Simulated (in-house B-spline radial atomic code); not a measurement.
# Bk⁵⁺: excited configurations

Wanted: excitation energies of Bk⁵⁺ as differences of total energies (ΔSCF).

Program: in-house B-spline radial atomic code version 1. Level of theory: scalar-relativistic (spin-free one-electron X2C) r2SCAN0, spin-polarised, spherical density, exact exchange averaged over the configuration, Fermi nucleus, basis-set limit. These are calculated values, not measurements, unless marked.

## (1) The system

- element: berkelium (Z = 97)
- charge: +5
- electrons: 92
- configuration: [Rn] 5f6
- Hamiltonian: scalar-relativistic (X2C)
- nucleus: Fermi, rms radius 5.815 fm

Outer shells as boxes (Hund's rule):

[Rn] 5f6
```
[Rn] core
5f [↑ ][↑ ][↑ ][↑ ][↑ ][↑ ][  ]
```

Where spins are not typed, each open shell is filled with up spins first.

## (2) Reference run

Settings of the run:

```ini
Z = 97
electrons = 92.0
configuration = [Rn] 5f6
hamiltonian = x2c
method = r2scan0
spin_polarised = True
nucleus = fermi
rms_radius = 5.815319278795736
mass_number = 247
atomic_mass = 247.070305889
speed_of_light = 137.035999084
exact_exchange = averaged over the configuration
```

Launch:

```sh
$ python run_scf.py task.json out
```

task.json lists these runs, among others, and the program works through them in turn.

Main fields of the result record, rounded:

```text
{
  "status": "converged",
  "scf [iteration, energy, orbital gradient]": [
    [1, -32082.256305, 0.263],
    [2, -32082.2815527, 0.00321],
    [3, -32082.2815781, 0.00164],
    [4, -32082.2815857, 0.000858],
    [5, -32082.2815891, 9.65e-05],
    [6, -32082.2815892, 1.38e-05],
    [7, -32082.2815892, 1.21e-06],
    [8, -32082.2815892, 2.14e-07]
  ],
  "energy [hartree]": {"total": -32082.2815892, "kinetic": 40513.2574621, "nuclear": -83767.6373588, "coulomb": 11706.2746636, "exact_exchange": -131.503061336, "xc": -402.673294806},
  "orbitals [hartree, bohr; first row names the columns]": [
    ["name", "occ", "eps", "<r>", "<r^2>", "<1/r>", "r_max"],
    ["1s up", 1.0, -4844.5505, 0.011623, 0.0001975, 159.05, 0.0062538],
    ["1s down", 1.0, -4844.5507, 0.011623, 0.0001975, 159.05, 0.0062538],
    ["2s up", 1.0, -928.86207, 0.051741, 0.0032501, 38.418, 0.044185],
    ["2s down", 1.0, -928.86188, 0.051741, 0.00325, 38.418, 0.044185],
    ["2p up", 3.0, -764.64177, 0.049063, 0.0029726, 26.642, 0.037603],
    ["2p down", 3.0, -764.64125, 0.049062, 0.0029725, 26.642, 0.037603],
    ["3s up", 1.0, -241.63113, 0.13564, 0.021232, 13.418, 0.12631],
    ["3s down", 1.0, -241.58153, 0.13562, 0.021229, 13.42, 0.1263],
    ["3p up", 3.0, -196.17069, 0.1405, 0.023044, 10.356, 0.12954],
    ["3p down", 3.0, -196.11703, 0.14049, 0.02304, 10.357, 0.12953],
    ["3d up", 5.0, -156.55863, 0.12944, 0.01959, 9.2528, 0.10673],
    ["3d down", 5.0, -156.51153, 0.12942, 0.019583, 9.2542, 0.10671],
    ["4s up", 1.0, -65.919877, 0.2935, 0.097394, 5.6125, 0.2808],
    ["4s down", 1.0, -65.895749, 0.29358, 0.097441, 5.6094, 0.28085],
    ["4p up", 3.0, -50.913906, 0.31652, 0.11395, 4.5669, 0.30077],
    ["4p down", 3.0, -50.896395, 0.31658, 0.11397, 4.565, 0.30083],
    ["4d up", 5.0, -35.887355, 0.32945, 0.12492, 4.0376, 0.30493],
    ["4d down", 5.0, -35.865788, 0.32943, 0.12487, 4.0365, 0.30501],
    ["5s up", 1.0, -17.050244, 0.60474, 0.40867, 2.4621, 0.57742],
    ["5s down", 1.0, -16.90346, 0.60214, 0.40522, 2.4779, 0.57577],
    ["5p up", 3.0, -12.264915, 0.67766, 0.51506, 2.0373, 0.63965],
    ["5p down", 3.0, -12.063931, 0.67437, 0.51028, 2.0513, 0.63733],
    ["4f up", 7.0, -20.88911, 0.32159, 0.12041, 3.6756, 0.26241],
    ["4f down", 7.0, -20.83766, 0.3216, 0.12035, 3.6742, 0.26268],
    ["5d up", 5.0, -7.1773298, 0.78565, 0.69957, 1.693, 0.71779],
    ["5d down", 5.0, -6.9131568, 0.78259, 0.69501, 1.7032, 0.71456],
    ["6s up", 1.0, -4.374403, 1.28, 1.8238, 1.07, 1.1955],
    ["6s down", 1.0, -4.2121457, 1.3, 1.8815, 1.0467, 1.2044],
    ["6p up", 3.0, -3.0592165, 1.5141, 2.5552, 0.86362, 1.3965],
    ["6p down", 3.0, -2.9486167, 1.543, 2.6515, 0.84108, 1.4121],
    ["5f up", 6.0, -2.5370501, 1.0622, 1.3237, 1.2227, 0.87098]
  ],
  "sum_r [bohr^k]": {"-1": 915.4916, "1": 44.34106, "2": 42.34477}
}
```

It took 0.92 s on 1 thread, shared host.

Meta-GGA runs start from a PBE run whose iterations are not counted.

## (3) Run with [Xe] 4f14 5d10 5f6 6s2 6p5 7s1

The settings differ from step 2 so:

```diff
@@ -2,3 +2,3 @@
 electrons = 92.0
-configuration = [Rn] 5f6
+configuration = [Xe] 4f14 5d10 5f6 6s2 6p5 7s1
 hamiltonian = x2c
```

Result record:

```text
{
  "status": "converged",
  "iterations": 8,
  "energy [hartree]": {"total": -32080.9509524, "kinetic": 40512.242211, "nuclear": -83747.6852925, "coulomb": 11688.2939074, "exact_exchange": -131.35902789, "xc": -402.442750419},
  "orbitals [hartree, bohr; first row names the columns]": [
    ["name", "occ", "eps", "<r>"],
    ["1s up", 1.0, -4844.7656, 0.011623],
    ["1s down", 1.0, -4844.7603, 0.011623],
    ["2s up", 1.0, -929.07032, 0.051741],
    ["2s down", 1.0, -929.06802, 0.051741],
    ["2p up", 3.0, -764.85057, 0.049062],
    ["2p down", 3.0, -764.84694, 0.049062],
    ["3s up", 1.0, -241.83498, 0.13564],
    ["3s down", 1.0, -241.78173, 0.13562],
    ["3p up", 3.0, -196.3742, 0.1405],
    ["3p down", 3.0, -196.31672, 0.14049],
    ["3d up", 5.0, -156.76198, 0.12944],
    ["3d down", 5.0, -156.71191, 0.12942],
    ["4s up", 1.0, -66.122892, 0.2935],
    ["4s down", 1.0, -66.092504, 0.29358],
    ["4p up", 3.0, -51.115969, 0.31652],
    ["4p down", 3.0, -51.092766, 0.31657],
    ["4d up", 5.0, -36.089143, 0.32945],
    ["4d down", 5.0, -36.062567, 0.32941],
    ["5s up", 1.0, -17.252624, 0.60461],
    ["5s down", 1.0, -17.090935, 0.60221],
    ["5p up", 3.0, -12.464946, 0.67762],
    ["5p down", 3.0, -12.251618, 0.67448],
    ["4f up", 7.0, -21.090741, 0.32158],
    ["4f down", 7.0, -21.034336, 0.32157],
    ["5d up", 5.0, -7.376218, 0.78531],
    ["5d down", 5.0, -7.0983698, 0.78104],
    ["5f up", 6.0, -2.7260682, 1.0533],
    ["6s up", 1.0, -4.5602228, 1.271],
    ["6s down", 1.0, -4.3241432, 1.2886],
    ["6p up", 3.0, -3.2220278, 1.5029],
    ["6p down", 2.0, -3.0510556, 1.524],
    ["7s up", 1.0, -1.702295, 2.6234]
  ],
  "sum_r [bohr^k]": {"-1": 915.2899, "1": 45.26637, "2": 46.8172},
  "energy_minus_base [hartree]": 1.33063673
}
```

Wall time 0.83 s (1 thread, shared host).

energy_minus_base is the energy less that of the reference run.

## (4) Configuration [Xe] 4f13 5d10 5f6 6s2 6p6 6d1

The settings differ from step 3 so:

```diff
@@ -2,3 +2,3 @@
 electrons = 92.0
-configuration = [Xe] 4f14 5d10 5f6 6s2 6p5 7s1
+configuration = [Xe] 4f13 5d10 5f6 6s2 6p6 6d1
 hamiltonian = x2c
```

Result record:

```text
{
  "status": "converged",
  "iterations": 8,
  "energy [hartree]": {"total": -32063.0232812, "kinetic": 40497.6983055, "nuclear": -83648.812229, "coulomb": 11619.8247817, "exact_exchange": -130.580283124, "xc": -401.153856276},
  "orbitals [hartree, bohr; first row names the columns]": [
    ["name", "occ", "eps", "<r>"],
    ["1s up", 1.0, -4845.8014, 0.011624],
    ["1s down", 1.0, -4845.8017, 0.011624],
    ["2s up", 1.0, -930.19826, 0.051744],
    ["2s down", 1.0, -930.19357, 0.051743],
    ["2p up", 3.0, -765.97274, 0.049066],
    ["2p down", 3.0, -765.96759, 0.049065],
    ["3s up", 1.0, -243.08979, 0.13564],
    ["3s down", 1.0, -242.96384, 0.1356],
    ["3p up", 3.0, -197.62818, 0.1405],
    ["3p down", 3.0, -197.48966, 0.14045],
    ["3d up", 5.0, -158.01187, 0.12944],
    ["3d down", 5.0, -157.88807, 0.12938],
    ["4s up", 1.0, -67.143343, 0.29276],
    ["4s down", 1.0, -67.010599, 0.29291],
    ["4p up", 3.0, -52.074843, 0.31541],
    ["4p down", 3.0, -51.953045, 0.31555],
    ["4d up", 5.0, -37.018698, 0.32769],
    ["4d down", 5.0, -36.882097, 0.32784],
    ["5s up", 1.0, -17.664301, 0.59928],
    ["5s down", 1.0, -17.469768, 0.59727],
    ["5p up", 3.0, -12.795448, 0.6697],
    ["5p down", 3.0, -12.554977, 0.66727],
    ["4f up", 7.0, -22.071452, 0.31847],
    ["4f down", 6.0, -21.911947, 0.31878],
    ["5d up", 5.0, -7.6163544, 0.77111],
    ["5d down", 5.0, -7.3189473, 0.76939],
    ["5f up", 6.0, -2.8375986, 1.0117],
    ["6s up", 1.0, -4.5768197, 1.2584],
    ["6s down", 1.0, -4.3945782, 1.2743],
    ["6p up", 3.0, -3.2193484, 1.4843],
    ["6p down", 3.0, -3.0770083, 1.505],
    ["6d up", 1.0, -1.8810008, 1.9416]
  ],
  "sum_r [bohr^k]": {"-1": 914.272, "1": 45.1495, "2": 44.48136},
  "energy_minus_base [hartree]": 19.2583079
}
```

It took 0.82 s on 1 thread, shared host.

## (5) Run with [Xe] 4f14 5d10 5f6 6s2 6p5 7d1

The settings differ from step 4 so:

```diff
@@ -2,3 +2,3 @@
 electrons = 92.0
-configuration = [Xe] 4f13 5d10 5f6 6s2 6p6 6d1
+configuration = [Xe] 4f14 5d10 5f6 6s2 6p5 7d1
 hamiltonian = x2c
```

Result record:

```text
{
  "status": "converged",
  "iterations": 8,
  "energy [hartree]": {"total": -32080.2073278, "kinetic": 40510.8927238, "nuclear": -83735.4244591, "coulomb": 11677.9937469, "exact_exchange": -131.30840728, "xc": -402.360932022},
  "orbitals [hartree, bohr; first row names the columns]": [
    ["name", "occ", "eps", "<r>"],
    ["1s up", 1.0, -4844.8831, 0.011623],
    ["1s down", 1.0, -4844.8797, 0.011623],
    ["2s up", 1.0, -929.18394, 0.051741],
    ["2s down", 1.0, -929.18214, 0.051741],
    ["2p up", 3.0, -764.96466, 0.049062],
    ["2p down", 3.0, -764.96095, 0.049062],
    ["3s up", 1.0, -241.94739, 0.13564],
    ["3s down", 1.0, -241.89495, 0.13562],
    ["3p up", 3.0, -196.48715, 0.1405],
    ["3p down", 3.0, -196.4299, 0.14049],
    ["3d up", 5.0, -156.87505, 0.12944],
    ["3d down", 5.0, -156.82489, 0.12942],
    ["4s up", 1.0, -66.234674, 0.2935],
    ["4s down", 1.0, -66.205772, 0.29358],
    ["4p up", 3.0, -51.228298, 0.31652],
    ["4p down", 3.0, -51.206018, 0.31657],
    ["4d up", 5.0, -36.201601, 0.32944],
    ["4d down", 5.0, -36.17572, 0.32941],
    ["5s up", 1.0, -17.363594, 0.60463],
    ["5s down", 1.0, -17.203098, 0.6022],
    ["5p up", 3.0, -12.576849, 0.67749],
    ["5p down", 3.0, -12.363619, 0.67447],
    ["4f up", 7.0, -21.203316, 0.32158],
    ["4f down", 7.0, -21.147398, 0.32157],
    ["5d up", 5.0, -7.4872276, 0.78512],
    ["5d down", 5.0, -7.2101791, 0.78096],
    ["5f up", 6.0, -2.8344342, 1.0501],
    ["6s up", 1.0, -4.6656103, 1.2707],
    ["6s down", 1.0, -4.4314516, 1.2867],
    ["6p up", 3.0, -3.3244183, 1.4901],
    ["6p down", 2.0, -3.1539126, 1.5194],
    ["7d up", 1.0, -0.98956085, 3.9712]
  ],
  "sum_r [bohr^k]": {"-1": 915.1604, "1": 46.54385, "2": 56.3881},
  "energy_minus_base [hartree]": 2.07426139
}
```

Run time: 0.87 s. Hardware: 1 thread, shared host.

## (6) [Rn] 5f5 7d1

The settings differ from step 5 so:

```diff
@@ -2,3 +2,3 @@
 electrons = 92.0
-configuration = [Xe] 4f14 5d10 5f6 6s2 6p5 7d1
+configuration = [Rn] 5f5 7d1
 hamiltonian = x2c
```

Result record:

```text
{
  "status": "converged",
  "iterations": 9,
  "energy [hartree]": {"total": -32080.5733065, "kinetic": 40512.3474183, "nuclear": -83723.69725, "coulomb": 11664.0594975, "exact_exchange": -131.214337018, "xc": -402.068635344},
  "orbitals [hartree, bohr; first row names the columns]": [
    ["name", "occ", "eps", "<r>"],
    ["1s up", 1.0, -4845.0092, 0.011623],
    ["1s down", 1.0, -4845.0093, 0.011623],
    ["2s up", 1.0, -929.33742, 0.051742],
    ["2s down", 1.0, -929.33656, 0.051741],
    ["2p up", 3.0, -765.11617, 0.049063],
    ["2p down", 3.0, -765.11508, 0.049063],
    ["3s up", 1.0, -242.12013, 0.13564],
    ["3s down", 1.0, -242.07633, 0.13563],
    ["3p up", 3.0, -196.65923, 0.1405],
    ["3p down", 3.0, -196.61182, 0.14049],
    ["3d up", 5.0, -157.04726, 0.12944],
    ["3d down", 5.0, -157.00534, 0.12942],
    ["4s up", 1.0, -66.404791, 0.29349],
    ["4s down", 1.0, -66.383167, 0.29356],
    ["4p up", 3.0, -51.397821, 0.31651],
    ["4p down", 3.0, -51.382034, 0.31655],
    ["4d up", 5.0, -36.370472, 0.32942],
    ["4d down", 5.0, -36.350882, 0.3294],
    ["5s up", 1.0, -17.512266, 0.60393],
    ["5s down", 1.0, -17.381089, 0.60172],
    ["5p up", 3.0, -12.71205, 0.67611],
    ["5p down", 3.0, -12.534368, 0.67338],
    ["4f up", 7.0, -21.371434, 0.32152],
    ["4f down", 7.0, -21.325688, 0.32153],
    ["5d up", 5.0, -7.5990236, 0.78165],
    ["5d down", 5.0, -7.3682228, 0.77929],
    ["6s up", 1.0, -4.7096529, 1.2627],
    ["6s down", 1.0, -4.5691446, 1.2789],
    ["6p up", 3.0, -3.3497844, 1.4802],
    ["6p down", 3.0, -3.2521859, 1.503],
    ["5f up", 5.0, -2.9166482, 1.0344],
    ["7d up", 1.0, -0.99301852, 3.9569]
  ],
  "sum_r [bohr^k]": {"-1": 915.0397, "1": 46.79032, "2": 56.96741},
  "energy_minus_base [hartree]": 1.7082827
}
```

Run time: 0.9 s. Hardware: 1 thread, shared host.

## (7) Run with [Xe] 4f13 5d10 5f6 6s2 6p6 7s1

The settings differ from step 6 so:

```diff
@@ -2,3 +2,3 @@
 electrons = 92.0
-configuration = [Rn] 5f5 7d1
+configuration = [Xe] 4f13 5d10 5f6 6s2 6p6 7s1
 hamiltonian = x2c
```

Result record:

```text
{
  "status": "converged",
  "iterations": 8,
  "energy [hartree]": {"total": -32062.8121326, "kinetic": 40498.2469611, "nuclear": -83640.227835, "coulomb": 11610.7631402, "exact_exchange": -130.584120778, "xc": -401.010278071},
  "orbitals [hartree, bohr; first row names the columns]": [
    ["name", "occ", "eps", "<r>"],
    ["1s up", 1.0, -4845.9007, 0.011624],
    ["1s down", 1.0, -4845.8988, 0.011624],
    ["2s up", 1.0, -930.30205, 0.051744],
    ["2s down", 1.0, -930.29842, 0.051743],
    ["2p up", 3.0, -766.07627, 0.049066],
    ["2p down", 3.0, -766.07255, 0.049065],
    ["3s up", 1.0, -243.19275, 0.13564],
    ["3s down", 1.0, -243.06567, 0.1356],
    ["3p up", 3.0, -197.73048, 0.1405],
    ["3p down", 3.0, -197.59149, 0.14045],
    ["3d up", 5.0, -158.11397, 0.12944],
    ["3d down", 5.0, -157.99081, 0.12938],
    ["4s up", 1.0, -67.244804, 0.29276],
    ["4s down", 1.0, -67.111254, 0.2929],
    ["4p up", 3.0, -52.175647, 0.31541],
    ["4p down", 3.0, -52.05352, 0.31555],
    ["4d up", 5.0, -37.118892, 0.32769],
    ["4d down", 5.0, -36.982643, 0.32784],
    ["5s up", 1.0, -17.762699, 0.59925],
    ["5s down", 1.0, -17.569175, 0.59723],
    ["5p up", 3.0, -12.892725, 0.66984],
    ["5p down", 3.0, -12.653674, 0.6672],
    ["4f up", 7.0, -22.171787, 0.31846],
    ["4f down", 6.0, -22.012292, 0.31877],
    ["5d up", 5.0, -7.714126, 0.77113],
    ["5d down", 5.0, -7.4169938, 0.76933],
    ["5f up", 6.0, -2.9309857, 1.0066],
    ["6s up", 1.0, -4.6634605, 1.2506],
    ["6s down", 1.0, -4.4921556, 1.2724],
    ["6p up", 3.0, -3.2839746, 1.4779],
    ["6p down", 3.0, -3.168561, 1.4973],
    ["7s up", 1.0, -1.7225263, 2.5962]
  ],
  "sum_r [bohr^k]": {"-1": 914.187, "1": 45.72183, "2": 47.44319},
  "energy_minus_base [hartree]": 19.4694566
}
```

Run time: 0.81 s. Hardware: 1 thread, shared host.

## (8) Run with [Xe] 4f14 5d9 5f6 6s2 6p6 6f1

The settings differ from step 7 so:

```diff
@@ -2,3 +2,3 @@
 electrons = 92.0
-configuration = [Xe] 4f13 5d10 5f6 6s2 6p6 7s1
+configuration = [Xe] 4f14 5d9 5f6 6s2 6p6 6f1
 hamiltonian = x2c
```

Result record:

```text
{
  "status": "converged",
  "iterations": 8,
  "energy [hartree]": {"total": -32076.2135863, "kinetic": 40507.7964564, "nuclear": -83708.897687, "coulomb": 11657.980872, "exact_exchange": -131.101616913, "xc": -401.991610778},
  "orbitals [hartree, bohr; first row names the columns]": [
    ["name", "occ", "eps", "<r>"],
    ["1s up", 1.0, -4845.1658, 0.011623],
    ["1s down", 1.0, -4845.1659, 0.011623],
    ["2s up", 1.0, -929.48736, 0.051741],
    ["2s down", 1.0, -929.4718, 0.05174],
    ["2p up", 3.0, -765.2676, 0.049062],
    ["2p down", 3.0, -765.25292, 0.049061],
    ["3s up", 1.0, -242.22261, 0.13563],
    ["3s down", 1.0, -242.16375, 0.13562],
    ["3p up", 3.0, -196.7621, 0.1405],
    ["3p down", 3.0, -196.6977, 0.14048],
    ["3d up", 5.0, -157.15568, 0.12943],
    ["3d down", 5.0, -157.09217, 0.12941],
    ["4s up", 1.0, -66.49484, 0.29346],
    ["4s down", 1.0, -66.455445, 0.29358],
    ["4p up", 3.0, -51.485405, 0.31646],
    ["4p down", 3.0, -51.455317, 0.31654],
    ["4d up", 5.0, -36.458697, 0.32936],
    ["4d down", 5.0, -36.419835, 0.32943],
    ["5s up", 1.0, -17.597416, 0.60367],
    ["5s down", 1.0, -17.370819, 0.60038],
    ["5p up", 3.0, -12.794276, 0.67528],
    ["5p down", 3.0, -12.495185, 0.67172],
    ["4f up", 7.0, -21.460781, 0.32144],
    ["4f down", 7.0, -21.391406, 0.32137],
    ["5d up", 5.0, -7.6729761, 0.77896],
    ["5d down", 4.0, -7.330557, 0.77711],
    ["5f up", 6.0, -2.9462471, 1.0214],
    ["6s up", 1.0, -4.698855, 1.256],
    ["6s down", 1.0, -4.5189062, 1.2789],
    ["6p up", 3.0, -3.3234366, 1.4759],
    ["6p down", 3.0, -3.2044005, 1.5023],
    ["6f up", 1.0, -1.0053267, 3.1906]
  ],
  "sum_r [bohr^k]": {"-1": 914.8882, "1": 46.1461, "2": 51.2766},
  "energy_minus_base [hartree]": 6.06800282
}
```

Run time: 0.83 s. Hardware: 1 thread, shared host.

## (9) Energies above the reference

| net move | configuration | 2|M_S|+1 | energy above the reference (eV) | largest <r> (bohr) |
| --- | --- | --- | --- | --- |
| 6p → 7s | [Xe] 4f14 5d10 5f6 6s2 6p5 7s1 | 9 | 36.208 | 2.62 |
| 5f → 7d | [Rn] 5f5 7d1 | 7 | 46.485 | 3.96 |
| 6p → 7d | [Xe] 4f14 5d10 5f6 6s2 6p5 7d1 | 9 | 56.444 | 3.97 |
| 5d → 6f | [Xe] 4f14 5d9 5f6 6s2 6p6 6f1 | 9 | 165.12 | 3.19 |
| 4f → 6d | [Xe] 4f13 5d10 5f6 6s2 6p6 6d1 | 9 | 524.05 | 1.94 |
| 4f → 7s | [Xe] 4f13 5d10 5f6 6s2 6p6 7s1 | 9 | 529.79 | 2.60 |

The lowest of them is 6p → 7s at 36.208 eV and the highest 4f → 7s at 529.79 eV. 3 of them lie more than 60 % above minus the reference's highest level (69.037 eV), in the range where a state can decay by emitting an electron. Two partly filled shells share a symmetry and can mix in the average, which may lower the energy, for: 5d → 6f. The reference has 2|M_S|+1 = 7; 5 of the configurations differ from it in spin. These are spherical averages at the typed spins, not spectroscopic levels.
